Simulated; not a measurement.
# NbAs: energy against volume, part 2 of 2

Aim, for NbAs: follow energy and moments against volume.

DFT PBEsol, scalar-relativistic, plane waves, PAW. The steps go on from the part before.

### Step 6. V/V0 = 1.04, start: large parallel starting moments

input.yaml

```yaml
crystal:
  lattice:
    - [0.0, 2.9101566483, 2.9101566483]
    - [2.9101566483, 0.0, 2.9101566483]
    - [2.9101566483, 2.9101566483, 0.0]
  atoms:
    - { symbol: Nb, position: [0.0, 0.0, 0.0], spin: 2.5 }
    - { symbol: As, position: [0.25, 0.25, 0.25] }
basis:
  ecutwfc: 420
kpoints:
  mp_grid: { grid: [12, 12, 12] }
hamiltonian:
  xc: pbesol
scf:
  occupations: { method: gaussian, width: 0.1 }
  lower_state_search: "off"
output:
  forces: true
  stress: true
  eigenvalues: true
  populations: true
  write_density: true
  write_potential: true
  elf: true
  volumetric_format: npy
magnetization:
  spin_polarized: true
```

Command:

```console
> dft run input.yaml --threads 1 --pin off --max-ram 2560MiB --backend cpu --events-out ev --progress --plain --runs-dir out
```

Output, shortened:

```text
Warning: RAYON_NUM_THREADS=1 ignored (pool sized by the plan → 1); use --threads N
[...]
Pseudopotentials: kind: paw
Pseudopotential: Nb, paw, valence charge 13, recommended cutoff 420 eV (normal), Nb.paw
Pseudopotential: As, paw, valence charge 15, recommended cutoff 420 eV (normal), As.paw
Functional definition: PBEsol
[...]
Crystal: 2 atoms, lattice volume = 49.292 Å³
Basis set: ecut = 420 eV, 941 PW (Γ), exchange–correlation on 60×60×60 points (8 copies of the dense FFT grid, shifted against one another)
Bands: 20, of which v1, the nominal top of the filled ones, is band 14 counted from 1 (13 counted from 0)
Symmetry: 24 space group operations
Space group: F-43m (ITA 216), of the structure as read, at distance tolerance 3.7e-5 Å
Magnetic group: BNS 216.74 (UNI 1576), of the structure as read, at distance tolerance 3.7e-5 Å
k-points: 72 of 1728 (time reversal used)
[...]
Starting moments: Σ|m| = 2.5 μB on 1 of 2 sites
[...]
WARN: the starting moments were not kept: the SCF closed with an absolute magnetisation of 4.9e-5 μB, where they sum to 2.5 μB in size (1 site). That is at most 0.1 of that sum. Measured as dr2_m measures the in/out step, that magnetisation stands 4.9e-10 eV from none, at or under the [...]
Spin contamination: 0.0000 ħ² per cell (⟨S²⟩ above its minimum at these occupations)
Per-site moments (μB) at R_I (Å): [(3.116006000011726e-5, 1.0396112043982402), (-1.028510414883707e-6, 1.0396112043982402)]
Free energy (F): -9307.740293 eV
[...]
E sigma→0 (E₀):  -9307.733319 eV
Entropy (-TS):   -0.013946 eV (-6.973 meV/atom)
Fermi energy:    10.376094 eV
[...]
--- Forces (eV/Å), atoms counted from 1 ---
  atom   1  Nb     0.00000000    -0.00000000    -0.00000000
  atom   2  As    -0.00000000     0.00000000     0.00000000
[...]
--- Stress (GPa, compression-positive) ---
       -3.668860       0.000000      -0.000000
       -0.000000      -3.668860       0.000000
       -0.000000       0.000000      -3.668860
  P = ⅓ Tr σ = -3.6689 GPa (-36.689 kbar)
--- Band table (eV; the first three rows and the last of 144) ---
  k-point 0 ↑: bands = ["-44.9927", "-24.9202", "-24.9202", "-24.9202", "-24.8859", "-24.8859", "-21.0707", "-21.0707", "-21.0707", "-1.3575", "6.9581", "6.9581", "6.9581", "10.3878", "10.3878", "12.5315", "15.8593", "15.8593", "15.8593", "18.3061"]
[...]
--- Löwdin populations: 2 sites ---
  site symbol       q [e]    m [muB]
     0     Nb     12.7131     0.0000
     1     As     15.1943    -0.0000
  spilling = 0.003307 (of n_electrons = 28.000000)
```

Run time: 30 s. Hardware: 1 thread of Oxide Virtual Turin-like (Zen 5), shared host; peak memory 0.47 GiB.

By site:

```tsv
atom	Löwdin electrons
Nb1	12.71
As2	15.19
```

Axes a, b and c in the maps are those of this run's conventional cell (a, b, c = 5.820, 5.820, 5.820 Å).

Density in a lattice plane of the grid's cell (edges 5.82 and 5.82 Å, at 0.000 of the third edge), which holds Nb.

Ten even steps from ' ' (0.02 e/Å³) to '@' (4.97 e/Å³):
```
@@@@##--..                              ..--##@@
##**--..                                  ..--**
::....                                      ....
                                                
                                                
                                                
                    ....::....                  
                  ..--**##**--..                
                ..--##@@@@@@##--..              
                ..==%%@@%%@@%%==..              
                ..--##@@@@@@##--..              
                  ..--**##**--..                
                    ....::....                  
                                                
                                                
                                                
::....                                      ....
##**--..                                  ..--**
@@@@##--..                              ..--##@@
%%@@%%==..                              ..==%%@@
```
Columns run along the first of these edges and rows up along the second, over one cell in 24 and 20 even steps from the bottom left corner. Atoms in the plane (fractional): Nb at (0.00, 0.00), Nb at (0.50, 0.50).

ELF in the same plane.

Ten even steps from '0' (0.02) to '9' (0.76):
```
589731111000000011113797
998522232110001123222589
654224554321012345542245
111246766421112466764211
112467776421112467776421
112466764211111246766421
012345542245654224554321
001123222589998522232110
000011113798589731111000
000011114894049841111000
000011113797589731111000
001123222589998522232110
012345542245654224554321
112466764211111246766421
112467776421112467776421
111246766421112466764211
654224554321012345542245
998522232110001123222589
589731111000000011113798
049841111000000011114894
```
Columns run along the first of these edges and rows up along the second, over one cell in 24 and 20 even steps from the bottom left corner. Atoms in the plane (fractional): Nb at (0.00, 0.00), Nb at (0.50, 0.50).

Both are smooth fields of the valence electrons: close to the nuclei they are not physical.

The highest ELF values outside the cores: 0.70 on the As–Nb line, 1.0 Å from As.

Result: -4653.8667 eV/atom at zero smearing, pressure -3.67 GPa and no gap on the mesh. The moments have vanished. The log warns that the starting moments were lost.

### Step 7. V/V0 = 1.1, start: large parallel starting moments

Changes to input.yaml since step 6:

```diff
@@ -2,5 +2,5 @@
   lattice:
-    - [0.0, 2.9101566483, 2.9101566483]
-    - [2.9101566483, 0.0, 2.9101566483]
-    - [2.9101566483, 2.9101566483, 0.0]
+    - [0.0, 2.9650781798, 2.9650781798]
+    - [2.9650781798, 0.0, 2.9650781798]
+    - [2.9650781798, 2.9650781798, 0.0]
   atoms:
@@ -22,6 +22,2 @@
   populations: true
-  write_density: true
-  write_potential: true
-  elf: true
-  volumetric_format: npy
 magnetization:
```

Command:

```console
> dft run input.yaml --threads 1 --pin off --max-ram 2560MiB --backend cpu --events-out ev --progress --plain --runs-dir out
```

Output, shortened:

```text
Warning: RAYON_NUM_THREADS=1 ignored (pool sized by the plan → 1); use --threads N
[...]
[... 4 set-up lines as earlier in the session ...]
[...]
Crystal: 2 atoms, lattice volume = 52.136 Å³
Basis set: ecut = 420 eV, 965 PW (Γ), exchange–correlation on 60×60×60 points (8 copies of the dense FFT grid, shifted against one another)
Bands: 20, of which v1, the nominal top of the filled ones, is band 14 counted from 1 (13 counted from 0)
[... 2 set-up lines as earlier in the session ...]
Magnetic group: BNS 216.74 (UNI 1576), of the structure as read, at distance tolerance 3.7e-5 Å
k-points: 72 of 1728 (time reversal used)
[...]
Free energy (F): -9307.635768 eV
[...]
E sigma→0 (E₀):  -9307.628404 eV
Entropy (-TS):   -0.014729 eV (-7.364 meV/atom)
Fermi energy:    9.596833 eV
[...]
--- Forces (eV/Å), atoms counted from 1 ---
  atom   1  Nb     0.00000000    -0.00000000    -0.00000000
  atom   2  As    -0.00000000     0.00000000     0.00000000
[...]
--- Stress (GPa, compression-positive) ---
       -7.835044       0.000000      -0.000000
        0.000000      -7.835044       0.000000
       -0.000000       0.000000      -7.835044
  P = ⅓ Tr σ = -7.8350 GPa (-78.350 kbar)
--- Band table (eV; the first three rows and the last of 144) ---
  k-point 0 ↑: bands = ["-45.9105", "-25.6570", "-25.6570", "-25.6570", "-25.6293", "-25.6293", "-21.9848", "-21.9848", "-21.9848", "-1.9147", "6.3215", "6.3215", "6.3215", "9.5247", "9.5247", "11.5525", "14.7439", "14.7439", "14.7439", "17.1402"]
[...]
--- Löwdin populations: 2 sites ---
  site symbol       q [e]    m [muB]
     0     Nb     12.6717     0.2837
     1     As     15.2355    -0.0268
  spilling = 0.003313 (of n_electrons = 28.000000)
```

It took 40 s on 1 thread of Oxide Virtual Turin-like (Zen 5), shared host; peak memory 0.48 GiB.

Result: -4653.8142 eV/atom at zero smearing, pressure -7.84 GPa and no gap on the mesh. Site moments in spheres: Nb +0.18 μB; cell moment 0.26 μB.

### Step 8. V/V0 = 1.18, start: large parallel starting moments

Changes to input.yaml since step 7:

```diff
@@ -2,5 +2,5 @@
   lattice:
-    - [0.0, 2.9650781798, 2.9650781798]
-    - [2.9650781798, 0.0, 2.9650781798]
-    - [2.9650781798, 2.9650781798, 0.0]
+    - [0.0, 3.0352834662, 3.0352834662]
+    - [3.0352834662, 0.0, 3.0352834662]
+    - [3.0352834662, 3.0352834662, 0.0]
   atoms:
```

Command:

```console
> dft run input.yaml --threads 1 --pin off --max-ram 2560MiB --backend cpu --events-out ev --progress --plain --runs-dir out
```

Output, shortened:

```text
[...]
SCF converged after 15 iterations
Magnetization: 1.1850 μB (14.5925 up, 13.4075 down)
Absolute magnetization: 1.2963 μB (∫|ρ↑−ρ↓|, with the PAW one-centre terms)
Spin contamination: 0.0135 ħ² per cell (⟨S²⟩ above its minimum at these occupations)
Per-site moments (μB) at R_I (Å): [(0.8340243892968741, 1.0843109431341353), (-0.04371611836237598, 1.0843109431341353)]
Free energy (F): -9307.421497 eV
[...]
E sigma→0 (E₀):  -9307.412436 eV
Entropy (-TS):   -0.018122 eV (-9.061 meV/atom)
Fermi energy:    8.635028 eV
[...]
--- Forces (eV/Å), atoms counted from 1 ---
  atom   1  Nb     0.00000000    -0.00000000     0.00000000
  atom   2  As    -0.00000000     0.00000000    -0.00000000
[...]
--- Stress (GPa, compression-positive) ---
      -10.310036       0.000000      -0.000000
        0.000000     -10.310036       0.000000
       -0.000000       0.000000     -10.310036
  P = ⅓ Tr σ = -10.3100 GPa (-103.100 kbar)
--- Band table (eV; the first three rows and the last of 144) ---
  k-point 0 ↑: bands = ["-47.0113", "-26.4874", "-26.4874", "-26.4874", "-26.4664", "-26.4664", "-23.1112", "-23.1112", "-23.1112", "-2.5483", "5.5486", "5.5486", "5.5486", "8.3536", "8.3536", "10.3239", "13.3854", "13.3854", "13.3854", "15.7213"]
[...]
--- Löwdin populations: 2 sites ---
  site symbol       q [e]    m [muB]
     0     Nb     12.6098     1.3016
     1     As     15.2999    -0.1276
  spilling = 0.003224 (of n_electrons = 28.000000)
```

Wall time 20 s (1 thread of Oxide Virtual Turin-like (Zen 5), shared host); peak memory 0.49 GiB.

Read-out: -4653.7062 eV/atom at zero smearing, pressure -10.31 GPa and no gap on the mesh. Site moments in spheres: Nb +0.83 μB; cell moment 1.18 μB.

### Step 9. Summary: the volume

The cell is scaled evenly at fixed fractional positions; V0 is the volume of the base cell. Start: large parallel starting moments. The moments by site are integrated in spheres around the atoms, sized by the neighbour distance.

```tsv
V/V0	energy above the lowest (meV/atom)	pressure (GPa)	cell moment (μB)	site moments (μB)
0.80	437	35.8	0.00	none over 0.05
0.86	189	20.9	0.00	none over 0.05
0.92	54.8	10.1	0.00	none over 0.05
0.96	12.6	4.5	0.00	none over 0.05
1.00	0.00	0.0	0.00	none over 0.05
1.04	11.5	-3.7	0.00	none over 0.05
1.10	64.0	-7.8	0.26	Nb +0.18
1.18	172	-10.3	1.18	Nb +0.83
```

### Step 10. Outcome

This closing draws on all 2 parts.

```
                                             quantity        value
lowest point, start “large parallel starting moments”  V/V0 = 1.00
```

**Reading.** For the start “large parallel starting moments” the lowest point lies at V/V0 = 1.00. The pressure passes through zero near V/V0 = 1.000, about 23.70 Å³/atom. The moments vanish at V/V0 = 1.04 and below and stand from 1.10 up, reaching 0.83 μB: expansion narrows the bands and favours magnetism.
